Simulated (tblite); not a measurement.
# Al2GePH7 (SMILES [AlH2][Al]([PH2])[GeH3]) at GFN2-xTB (GBSA benzene)

Aim: the vertical singlet–triplet gap of Al2GePH7 at GFN2-xTB (GBSA benzene), from 2 runs. The job is set up through an ASE script.

The results are computed with tblite 0.8.0.

10 further runs of the same task are left out: 3 that didn't finish, 7 set aside as unsound or not needed.

## Step 1: Starting point

The species is Al2GePH7 (11 atoms), meant as a singlet with charge 0. As SMILES, `[AlH2][Al]([PH2])[GeH3]`. Geometry: a rough force-field guess. This is one conformer, not always the lowest.

Bond lengths: Al1–Al2 2.435 Å, Al2–P3 2.308 Å, Al2–Ge4 2.420 Å, Al1–H5 1.654 Å, Al1–H6 1.613 Å, P3–H7 1.506 Å, P3–H8 1.453 Å, Ge4–H9 1.608 Å, Ge4–H10 1.487 Å, Ge4–H11 1.549 Å. Some angles: Al1–Al2–P3 119.5°, Al1–Al2–Ge4 120.8°, P3–Al2–Ge4 119.6°, Al2–Al1–H5 120.0°, Al2–Al1–H6 123.0°, Al2–P3–H7 94.3°, Al2–P3–H8 94.4°, Al2–Ge4–H9 105.9°, Al2–Ge4–H10 111.5°, Al2–Ge4–H11 109.5°.

## Step 2: A single-point energy at GFN2-xTB (GBSA benzene)

xtb_job.py reads:

```python
"""GFN2-xTB single point with ASE"""
import json
import numpy as np
from ase import Atom, Atoms
from tblite.ase import TBLite
from ase.units import Debye

system = Atoms([
    Atom("Al", (-0.409300, 2.498300, 0.342100)),
    Atom("Al", (-0.062600, 0.088200, 0.395200)),
    Atom("P", (0.733200, -0.904900, 2.320300)),
    Atom("Ge", (-0.437500, -1.260300, -1.579300)),
    Atom("H", (-1.014600, 3.216300, -1.019800)),
    Atom("H", (-0.153900, 3.450900, 1.618400)),
    Atom("H", (2.123800, -0.348100, 2.167300)),
    Atom("H", (1.110100, -2.143300, 1.660500)),
    Atom("H", (-2.006900, -1.134000, -1.908100)),
    Atom("H", (0.362200, -0.770300, -2.732600)),
    Atom("H", (-0.179000, -2.750000, -1.243400)),
])
start = system.get_positions()

system.calc = TBLite(
    method="GFN2-xTB",
    spin_polarization=1.0,
    solvation=("gbsa", "benzene"),
)
print(f"Energy: {system.get_potential_energy():.6f} eV")
print(f"Dipole: {np.linalg.norm(system.get_dipole_moment()) / Debye:.4f} D")
print("Charges:", np.round(system.get_charges(), 4))
json.dump(dict(energy=system.get_potential_energy(), forces=system.get_forces().tolist(), dipole=system.get_dipole_moment().tolist(), charges=system.get_charges().tolist(),
               symbols=system.get_chemical_symbols(), start=start.tolist(), final=system.positions.tolist()), open("results.json", "w"))
```

Run with:

```bash
$ python xtb_job.py
```

The program printed:

```text
------------------------------------------------------------
  cycle        total energy    energy error   density error
------------------------------------------------------------
      1     -9.905447159800  -9.9513640E+00   4.2200803E-01
      2     -9.966814836718  -6.1367677E-02   3.8630489E-01
      3     -10.04410354856  -7.7288712E-02   2.1773171E-01
      4     -10.02242831246   2.1675236E-02   1.2685095E-01
      5     -10.07133376090  -4.8905448E-02   4.0666014E-02
      6     -10.07311525057  -1.7814897E-03   1.7962155E-02
      7     -10.07362810420  -5.1285362E-04   5.1223124E-03
      8     -10.07365184409  -2.3739897E-05   3.2974354E-03
      9     -10.07364538873   6.4553607E-06   3.2460334E-03
     10     -10.07365865049  -1.3261753E-05   1.5869762E-03
     11     -10.07366238952  -3.7390368E-06   6.0127053E-04
     12     -10.07366276017  -3.7064939E-07   3.0999218E-04
     13     -10.07366281442  -5.4244376E-08   1.6039023E-04
     14     -10.07366285393  -3.9517245E-08   3.2599392E-05
     15     -10.07366285528  -1.3433361E-09   7.6818350E-06
------------------------------------------------------------

 total:                                   0.010 sec
Energy: -274.118329 eV
Dipole: 2.2620 D
Charges: [ 0.3395  0.2215 -0.1655  0.0212 -0.2194 -0.2089  0.0072  0.0576 -0.049
  0.0024 -0.0067]
```

Run time: 0.14 s. Hardware: 1 thread of Arm Neoverse V2, shared host.

## Step 3: The triplet, same level

job.py reads:

```python
import json
import numpy as np
from ase import Atom, Atoms
from tblite.ase import TBLite
from ase.units import Hartree
from ase.units import Debye

atoms = Atoms([
    Atom("Al", (-0.409300, 2.498300, 0.342100)),
    Atom("Al", (-0.062600, 0.088200, 0.395200)),
    Atom("P", (0.733200, -0.904900, 2.320300)),
    Atom("Ge", (-0.437500, -1.260300, -1.579300)),
    Atom("H", (-1.014600, 3.216300, -1.019800)),
    Atom("H", (-0.153900, 3.450900, 1.618400)),
    Atom("H", (2.123800, -0.348100, 2.167300)),
    Atom("H", (1.110100, -2.143300, 1.660500)),
    Atom("H", (-2.006900, -1.134000, -1.908100)),
    Atom("H", (0.362200, -0.770300, -2.732600)),
    Atom("H", (-0.179000, -2.750000, -1.243400)),
])
start = atoms.get_positions()

atoms.calc = TBLite(
    method="GFN2-xTB",
    multiplicity=3,
    spin_polarization=1.0,
    solvation=("gbsa", "benzene"),
)
print(f"E: {atoms.get_potential_energy() / Hartree:.6f} Eh")
print(f"Dipole: {np.linalg.norm(atoms.get_dipole_moment()) / Debye:.4f} D")
print("Charges:", np.round(atoms.get_charges(), 4))
json.dump(dict(energy=atoms.get_potential_energy(), forces=atoms.get_forces().tolist(), dipole=atoms.get_dipole_moment().tolist(), charges=atoms.get_charges().tolist(),
               symbols=atoms.get_chemical_symbols(), start=start.tolist(), final=atoms.positions.tolist()), open("results.json", "w"))
```

Run with:

```bash
$ python job.py
```

The program printed:

```text
------------------------------------------------------------
  cycle        total energy    energy error   density error
------------------------------------------------------------
      1     -9.835784163017  -9.8817010E+00   4.1505527E-01
      2     -9.907035908251  -7.1251745E-02   3.1905488E-01
      3     -9.891953172497   1.5082736E-02   1.8851356E-01
      4     -9.964744822651  -7.2791650E-02   9.8833472E-02
      5     -10.00210852467  -3.7363702E-02   4.7449738E-02
      6     -10.00342027152  -1.3117469E-03   2.6911722E-02
      7     -10.00339693904   2.3332482E-05   1.3412523E-02
      8     -10.00340393803  -6.9989950E-06   7.9435760E-03
      9     -10.00347041637  -6.6478337E-05   5.4737807E-03
     10     -10.00351071113  -4.0294766E-05   2.9453429E-03
     11     -10.00351816645  -7.4553156E-06   1.8625746E-03
     12     -10.00352280820  -4.6417540E-06   5.8995389E-04
     13     -10.00352322174  -4.1353833E-07   2.3874053E-04
     14     -10.00352328005  -5.8306254E-08   1.1038951E-04
     15     -10.00352328714  -7.0912893E-09   6.6205589E-05
     16     -10.00352329496  -7.8189970E-09   2.5844745E-05
     17     -10.00352329575  -7.9307050E-10   1.0539538E-05
------------------------------------------------------------

 total:                                   0.011 sec
E: -10.003523 Eh
Dipole: 2.4671 D
Charges: [ 0.2676  0.1568 -0.1393  0.0558 -0.1823 -0.1715  0.0161  0.0481 -0.0453
  0.0042 -0.0102]
```

Run time: 0.14 s. Hardware: 1 thread of Arm Neoverse V2, shared host.

## Step 4: Results

Level: GFN2-xTB (GBSA benzene).

| quantity | value |
| --- | --- |
| singlet: total energy | -10.07366 Eh |
| singlet: dipole moment | 2.26 D |
| singlet: largest force on an atom | 1.558 eV/Å |
| triplet: total energy | -10.00352 Eh |
| triplet: dipole moment | 2.47 D |
| triplet: largest force on an atom | 1.616 eV/Å |
| vertical energy of the triplet above the singlet | 1.909 eV |

In words: At this shape the triplet lies 1.91 eV (184 kJ/mol) above the singlet. The largest force (singlet) is 1.56 eV/Å: the shape isn't a stationary point for this species at this level. Mulliken charges (singlet) run from -0.22 on H5 to +0.34 on Al1. Mulliken charges (triplet) run from -0.18 on H5 to +0.27 on Al1.
